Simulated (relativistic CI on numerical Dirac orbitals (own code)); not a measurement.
# Ds XXX (Ds²⁹⁺): levels and lines

Aim: the low levels of Ds²⁹⁺, their labels and the strongest lines; runs with one setting changed show what the result hangs on.

Method: Dirac-Coulomb-Breit CI, KLI orbitals optimised for each configuration, model QED (radiative potential, 1s self-energy scaled to tabulated hydrogen-like ionisation energies). Code: relativistic CI on numerical Dirac orbitals (own code) version 4.

## Step 1: The system

```
ion                       : Ds²⁹⁺ (Ds XXX)
nuclear charge            : 110
electrons                 : 81
isotope                   : A = 282
first configuration typed : [Xe] 4f14 5d10 5f 6s2
```

Outer shells as boxes (Hund's rule):

first configuration typed
```
[Xe] core
4f [↑↓][↑↓][↑↓][↑↓][↑↓][↑↓][↑↓]
5d [↑↓][↑↓][↑↓][↑↓][↑↓]
5f [↑ ][  ][  ][  ][  ][  ][  ]
6s [↑↓]
```

## Step 2: Base run

Settings, as recorded:

```ini
atom Ds  Z=110  charge=29  electrons=81
nucleus A=282  rms_radius_fm=6.0522
hamiltonian dirac-coulomb  breit=on  qed=on  c_scale=1
orbitals kli  potential=per-configuration
slater_scale 1
correlation none
mixing on
configurations
  [Xe] 4f14 5d10 5f 6s2
  [Xe] 4f14 5d10 5f2 6s
  [Xe] 4f14 5d10 5f 6s 6p
  [Xe] 4f14 5d10 6s2 6p
  [Xe] 4f14 5d10 5g 6s2
  [Xe] 4f14 5d10 5f 6s 6d
  [Xe] 4f14 5d9 5f2 6s2
  [Xe] 4f14 5d10 5f2 5g
  [Xe] 4f14 5d10 6s 6p2
  [Xe] 4f14 5d10 5f2 6d
  [Xe] 4f14 5d10 5f 6s 6f
  [Xe] 4f14 5d10 5f 5g 6s
  [Xe] 4f14 5d10 6s2 6d
  [Xe] 4f14 5d10 5f 5g 6p
  [Xe] 4f14 5d10 5f 6p 6d
  [Xe] 4f14 5d10 5f 6s 6g
  [Xe] 4f14 5d9 5f 5g 6s2
  [Kr] 4d10 4f14 5s2 5p5 5d10 5f2 6s2
  [Xe] 4f14 5d10 5f 6s 7s
  [Xe] 4f14 5d10 6s2 7s
  [Xe] 4f14 5d10 5f2 6g
  [Xe] 4f14 5d10 5g2 6s
  [Xe] 4f14 5d10 6s 6p 6f
  [Xe] 4f14 5d10 5f3
  [Xe] 4f14 5d9 5f4
  [Xe] 4f14 5d10 5f2 6p
  [Xe] 4f14 5d9 5f3 6p
  [Xe] 4f14 5d10 5f 6p2
  [Xe] 4f14 5d10 6p3
  [Xe] 4f14 5d10 5g 6p2
  [Xe] 4f14 5d9 5f2 6p2
  [Xe] 4f14 5d10 5g 6s 6p
  [Xe] 4f14 5d10 5g 6p 6d
  [Xe] 4f14 5d10 6s 6p 6d
  [Xe] 4f14 5d10 6p2 6d
  [Xe] 4f14 5d10 6p 6d2
end
```

Started as:

```bash
python run_levels.py task.json out
```

task.json lists these runs, among others, and the program works through them in turn.

From the run's result record (rounded, not every field):

```text
{
  "status": "converged",
  "levels [i, E_cm, J2, conf, term, w_term, jj, w_jj, g, tau_s]": [
    [0, 0, 9, "5p6 5d10 5f3", "4I*", 0.6399, "5f5/2^3", 0.9596, 0.8034, "-"],
    [1, 28622.6, 3, "5p6 5d10 5f3", "2D*", 0.4052, "5f5/2^3", 0.9566, 0.7831, "-"],
    [2, 46375.947, 5, "5p6 5d10 5f3", "4G*", 0.458, "5f5/2^3", 0.9255, 0.7902, 0.1124],
    [3, 52153.982, 11, "5p6 5d10 5f3", "4I*", 0.8852, "5f5/2^2 5f7/2", 0.9824, 0.9772, 0.0002262],
    [4, 68291.83, 9, "5p6 5d10 5f3", "2G*", 0.3529, "5f5/2^2 5f7/2", 0.9526, 1, 0.0003365],
    [5, 68536.686, 7, "5p6 5d10 5f2 6s", "4H", 0.8364, "5f5/2^2 6s", 0.9801, 0.7019, 0.000212],
    [6, 76839.276, 13, "5p6 5d10 5f3", "4I*", 0.4596, "5f5/2^2 5f7/2", 0.8701, 1.023, 0.003263],
    [7, 77738.683, 9, "5p6 5d10 5f2 6s", "4H", 0.4722, "5f5/2^2 6s", 0.9603, 0.9833, 6.175e-05],
    [8, 78136.669, 5, "5p6 5d10 5f3", "4F*", 0.645, "5f5/2^2 5f7/2", 0.9775, 0.98, 0.0004482],
    [9, 78407.741, 3, "5p6 5d10 5f3", "4S*", 0.3976, "5f5/2^2 5f7/2", 0.9761, 1.314, 0.0004933],
    [10, 80166.977, 7, "5p6 5d10 5f3", "2G*", 0.5299, "5f5/2^2 5f7/2", 0.9854, 0.9983, 0.001408],
    [11, 85420.667, 3, "5p6 5d10 5f2 6s", "4F", 0.7541, "5f5/2^2 6s", 0.939, 0.506, 2.547e-05],
    [12, 91834.297, 15, "5p6 5d10 5f3", "2K*", 0.4386, "5f5/2^2 5f7/2", 0.887, 1.046, 0.02684],
    [13, 91931.937, 7, "5p6 5d10 5f3", "4G*", 0.6131, "5f5/2^2 5f7/2", 0.9441, 1.064, 0.0003688],
    [14, 92497.473, 5, "5p6 5d10 5f2 6s", "4F", 0.4652, "5f5/2^2 6s", 0.9367, 1.052, 1.123e-05],
    [15, 101945.02, 1, "5p6 5d10 5f3", "4D*", 0.5946, "5f5/2^2 5f7/2", 0.9839, 0.2653, 0.000406],
    [16, 102164.23, 5, "5p6 5d10 5f3", "4D*", 0.3882, "5f5/2^2 5f7/2", 0.9522, 1.113, 0.000336],
    [17, 102413.84, 3, "5p6 5d10 5f3", "4D*", 0.4415, "5f5/2^2 5f7/2", 0.9271, 1.055, 0.0008105],
    [18, 103402.05, 11, "5p6 5d10 5f3", "2H*", 0.4081, "5f5/2^2 5f7/2", 0.9349, 1.05, 0.00157],
    [19, 111069.15, 9, "5p6 5d10 5f3", "2H*", 0.3033, "5f5/2^2 5f7/2", 0.7598, 1.106, 0.0007826],
    [20, 118704.25, 13, "5p6 5d10 5f3", "4I*", 0.5377, "5f5/2 5f7/2^2", 0.8852, 1.03, 0.0001365],
    [21, 129577.64, 11, "5p6 5d10 5f2 6s", "4H", 0.8616, "5f5/2 5f7/2 6s", 0.9733, 1.124, 4.737e-05],
    [22, 132536.42, 9, "5p6 5d10 5f3", "2H*", 0.4021, "5f5/2 5f7/2^2", 0.9432, 1.074, 0.0001224],
    [23, 132773.22, 9, "5p6 5d10 5f2 6s", "4H", 0.4729, "5f5/2 5f7/2 6s", 0.9676, 1.05, 4.605e-05],
    [24, 133319.82, 1, "5p6 5d10 5f2 6s", "4P", 0.6613, "5f5/2^2 6s", 0.911, 2.286, 2.595e-05],
    [25, 135351.61, 7, "5p6 5d10 5f2 6s", "4F", 0.8262, "5f5/2 5f7/2 6s", 0.9885, 1.169, 1.157e-05],
    [26, 135683.92, 7, "5p6 5d10 5f3", "4F*", 0.4793, "5f5/2 5f7/2^2", 0.9531, 1.076, 8.456e-05],
    [27, 136303.81, 15, "5p6 5d10 5f3", "4I*", 0.517, "5f5/2 5f7/2^2", 0.7691, 1.074, 0.0002962],
    [28, 137759.08, 11, "5p6 5d10 5f3", "2H*", 0.7072, "5f5/2 5f7/2^2", 0.9001, 1.082, 0.0002518],
    [29, 140577.19, 3, "5p6 5d10 5f3", "4S*", 0.3584, "5f5/2 5f7/2^2", 0.9555, 1.267, 0.0001154],
    [30, 143247.03, 9, "5p6 5d10 5f2 6s", "2H", 0.5042, "5f5/2 5f7/2 6s", 0.9787, 1.064, 4.644e-06],
    [31, 145009.31, 5, "5p6 5d10 5f2 6s", "4F", 0.4922, "5f5/2 5f7/2 6s", 0.942, 1.008, 7.594e-06],
    [32, 148133.02, 7, "5p6 5d10 5f2 6s", "2G", 0.4267, "5f5/2 5f7/2 6s", 0.9639, 0.9909, 2.597e-06],
    [33, 149516.82, 5, "5p6 5d10 5f3", "2D*", 0.7028, "5f5/2 5f7/2^2", 0.9678, 1.178, 0.0001227],
    [34, 149735.27, 7, "5p6 5d10 5f3", "4D*", 0.6667, "5f5/2^2 5f7/2", 0.5534, 1.296, 0.000191],
    [35, 152840.9, 9, "5p6 5d10 5f3", "2H*", 0.4619, "5f5/2 5f7/2^2", 0.8742, 1.068, 7.14e-05],
    [36, 156843.05, 1, "5p6 5d10 5f3", "2P*", 0.5937, "5f5/2 5f7/2^2", 0.9828, 0.3919, 0.0001605],
    [37, 157496.64, 11, "5p6 5d10 5f3", "4G*", 0.4175, "5f5/2 5f7/2^2", 0.9459, 1.107, 0.0001126],
    [38, 159065.56, 13, "5p6 5d10 5f2 6s", "4H", 0.5825, "5f5/2 5f7/2 6s", 0.7788, 1.164, 1.619e-05],
    [39, 161544.28, 13, "5p6 5d10 5f3", "2I*", 0.8753, "5f5/2 5f7/2^2", 0.9845, 1.057, 0.0004377],
    [40, 164344.03, 5, "5p6 5d10 5f2 6s", "4P", 0.4894, "5f5/2 5f7/2 6s", 0.9856, 1.28, 3.801e-06],
    [41, 164794.46, 3, "5p6 5d10 5f2 6s", "4P", 0.6026, "5f5/2 5f7/2 6s", 0.9484, 1.348, 5.848e-06],
    [42, 165903.43, 5, "5p6 5d10 5f3", "2F*", 0.3405, "5f5/2 5f7/2^2", 0.6678, 0.9362, 1.524e-05],
    [43, 166006.83, 3, "5p6 5d10 5f3", "2D*", 0.4687, "5f5/2 5f7/2^2", 0.9586, 1.003, 1.534e-05],
    [44, 166288.94, 17, "5p6 5d10 5f3", "2L*", 1, "5f5/2 5f7/2^2", 1, 1.056, 0.000493],
    "... 355 more rows left out ..."
  ],
  "lines, the strongest and those to the lowest levels [upper, lower, type, S_au, A_per_s, branching]": [
    [3, 0, "M1", 13.86, 4420, 1],
    [4, 0, "M1", 3.42, 2938, 0.9886],
    [8, 1, "M1", 3.811, 2080, 0.9321],
    [9, 1, "M1", 2.346, 1952, 0.9629],
    [10, 0, "M1", 0.3822, 664, 0.935],
    [13, 2, "M1", 8.13, 2592, 0.9557],
    [15, 1, "M1", 0.4217, 2242, 0.9103],
    [16, 1, "M1", 0.7453, 1333, 0.4478],
    [16, 2, "M1", 1.899, 1482, 0.4981],
    [17, 2, "M1", 0.7694, 913, 0.7401],
    [105, 7, "E1", 1.722, 2.977e+11, 0.9715],
    [114, 21, "E1", 1.964, 2.916e+11, 0.9401],
    [117, 30, "E1", 1.292, 2.188e+11, 0.6887],
    [130, 38, "E1", 1.273, 1.864e+11, 0.5705],
    [131, 45, "E1", 1.256, 2.109e+11, 0.5944],
    [132, 38, "E1", 2.309, 3.024e+11, 0.997],
    [139, 45, "E1", 1.394, 3.02e+11, 0.807],
    [142, 54, "E1", 1.408, 2.028e+11, 0.6137],
    [145, 53, "E1", 1.475, 2.524e+11, 0.7872],
    [151, 54, "E1", 2.272, 2.984e+11, 0.9983],
    [157, 58, "E1", 1.521, 3.321e+11, 0.8792],
    [158, 62, "E1", 1.174, 2.995e+11, 0.8032],
    [160, 62, "E1", 1.5, 3.143e+11, 0.802],
    [264, 88, "E1", 1.235, 2.801e+11, 0.7037],
    [280, 0, "E1", 0.3031, 2.69e+11, 0.4318],
    [286, 93, "E1", 1.31, 2.388e+11, 0.9092],
    [309, 0, "E1", 0.2726, 3.084e+11, 0.4685],
    [337, 69, "E1", 0.913, 3.701e+11, 0.7157]
  ],
  "n_levels_all": 6598,
  "total_energy [Ha]": -44571.154141,
  "configurations [conf, odd, states, E_av_cm, breit_Ha, qed_Ha, corr_Ha]": [
    ["5p6 5d10 5f 6s2", 1, 14, 237117, 74.04, 53.24, "-"],
    ["5p6 5d10 5f2 6s", 0, 182, 175036, 74.01, 53.21, "-"],
    ["5p6 5d10 5f 6s 6p", 0, 168, 1.0103e+06, 74.04, 53.22, "-"],
    ["5p6 5d10 6s2 6p", 1, 6, 1.07716e+06, 74.07, 53.25, "-"],
    ["5p6 5d10 6s2 5g", 0, 18, 1.89088e+06, 74.03, 53.24, "-"],
    ["5p6 5d10 5f 6s 6d", 1, 280, 1.86554e+06, 74.02, 53.22, "-"],
    ["5p6 5d9 5f2 6s2", 0, 910, 1.94678e+06, 74.02, 53.24, "-"],
    ["5p6 5d10 5f2 5g", 0, 1638, 1.77281e+06, 73.97, 53.19, "-"],
    ["5p6 5d10 6s 6p2", 0, 30, 1.87118e+06, 74.07, 53.23, "-"],
    ["5p6 5d10 5f2 6d", 0, 910, 1.80458e+06, 73.99, 53.19, "-"],
    ["5p6 5d10 5f 6s 6f", 0, 392, 2.62643e+06, 74.01, 53.22, "-"],
    ["5p6 5d10 5f 6s 5g", 1, 504, 1.8199e+06, 74, 53.22, "-"],
    ["5p6 5d10 6s2 6d", 0, 10, 1.95083e+06, 74.06, 53.25, "-"],
    ["5p6 5d10 5f 5g 6p", 0, 1512, 2.61335e+06, 74, 53.2, "-"],
    "... 22 more rows left out ..."
  ],
  "radial 5p6 5d10 5f 6s2 [Ha, bohr]": {"<r^-3>(5f)": 42.272, "<r^1>(5f)": 0.6122, "<r^2>(5f)": 0.42545, "<r^4>(5f)": 0.26291, "<r^6>(5f)": 0.2151, "zeta(5f)": 0.07978},
  "radial 5p6 5d10 5f2 6s [Ha, bohr]": {"<r^-3>(5f)": 41.919, "<r^1>(5f)": 0.61412, "<r^2>(5f)": 0.42805, "<r^4>(5f)": 0.26606, "<r^6>(5f)": 0.21893, "F2(5f,5f)": 0.7597, "F4(5f,5f)": 0.5183, "F6(5f,5f)": 0.39099, "zeta(5f)": 0.078865, "<r^1>(6s)": 0.81254, "<r^2>(6s)": 0.73254, "<r^4>(6s)": 0.71181, "G3(5f,6s)": 0.26842}
}
```

Run time: 15 s. Hardware: 1 thread of AMD EPYC 7R43 (Zen 3), shared host.

Lowest levels:

```
                          level  energy (cm⁻¹)  LS purity (%)  jj purity (%)  radiative lifetime (s)
           5f3 [5f5/2^3] J=9/2°            0.0             64             96                       -
           5f3 [5f5/2^3] J=3/2°          28623             41             96                       -
           5f3 [5f5/2^3] J=5/2°          46376             46             93                    0.11
                    5f3 4I°11/2          52154             89             98                 0.00023
     5f3 [5f5/2^2 5f7/2] J=9/2°          68292             35             95                 0.00034
                   5f2 6s 4H7/2          68537             84             98                 0.00021
    5f3 [5f5/2^2 5f7/2] J=13/2°          76839             46             87                  0.0033
      5f2 6s [5f5/2^2 6s] J=9/2          77739             47             96                 6.2e-05
     5f3 [5f5/2^2 5f7/2] J=5/2°          78137             64             98                 0.00045
     5f3 [5f5/2^2 5f7/2] J=3/2°          78408             40             98                 0.00049
     5f3 [5f5/2^2 5f7/2] J=7/2°          80167             53             99                  0.0014
                   5f2 6s 4F3/2          85421             75             94                 2.5e-05
    5f3 [5f5/2^2 5f7/2] J=15/2°          91834             44             89                   0.027
5f3 [5f5/2^2 5f7/2] J=7/2° (ii)          91932             61             94                 0.00037
```

Where the configurations lie:

```
configuration  levels among the lowest 60  parity  lowest (cm⁻¹)  highest (cm⁻¹)
          5f3                          38     odd            0.0          212756
       5f2 6s                          21    even          68537          212581
       5f 6s2                           1     odd         183627          183627
```

Strongest E1 lines among the lowest 400 of 6598 levels, by gA:

```
                                 upper                                lower  wavelength (nm)   A (1/s)
                        5f2 6p 4I°15/2                        5f2 6s 4H13/2            9.888  3.02e+11
                        5f2 6p 2K°15/2                        5f2 6s 2I13/2            9.879  2.98e+11
    5f2 6p [5f5/2 5f7/2 6p3/2] J=13/2°                        5f2 6s 4H11/2            9.916  2.92e+11
        5f2 6p [5f5/2^2 6p3/2] J=11/2°            5f2 6s [5f5/2^2 6s] J=9/2            9.921  2.98e+11
    5f2 6p [5f7/2^2 6p3/2] J=9/2° (ii)           5f2 6s [5f7/2^2 6s] J=11/2            9.753  3.32e+11
                   5f 6s 6p 2G9/2 (ii)                        5f 6s2 2F°7/2            9.888  3.14e+11
        5f2 6p [5f7/2^2 6p3/2] J=11/2°            5f2 6s [5f7/2^2 6s] J=9/2            9.956  2.52e+11
5f2 6p [5f5/2 5f7/2 6p3/2] J=9/2° (iv)  5f2 6s [5f5/2 5f7/2 6s] J=11/2 (ii)            9.780  3.02e+11
     5f2 6d [5f5/2^2 6d3/2] J=7/2 (ii)        5f2 6p [5f5/2^2 6p1/2] J=5/2°            8.549   3.7e+11
    5f 6p2 [5f7/2 6p1/2 6p3/2] J=11/2°      5f 6s 6p [5f7/2 6s 6p1/2] J=9/2            9.748  2.39e+11
```

[end of part 1 of 2]
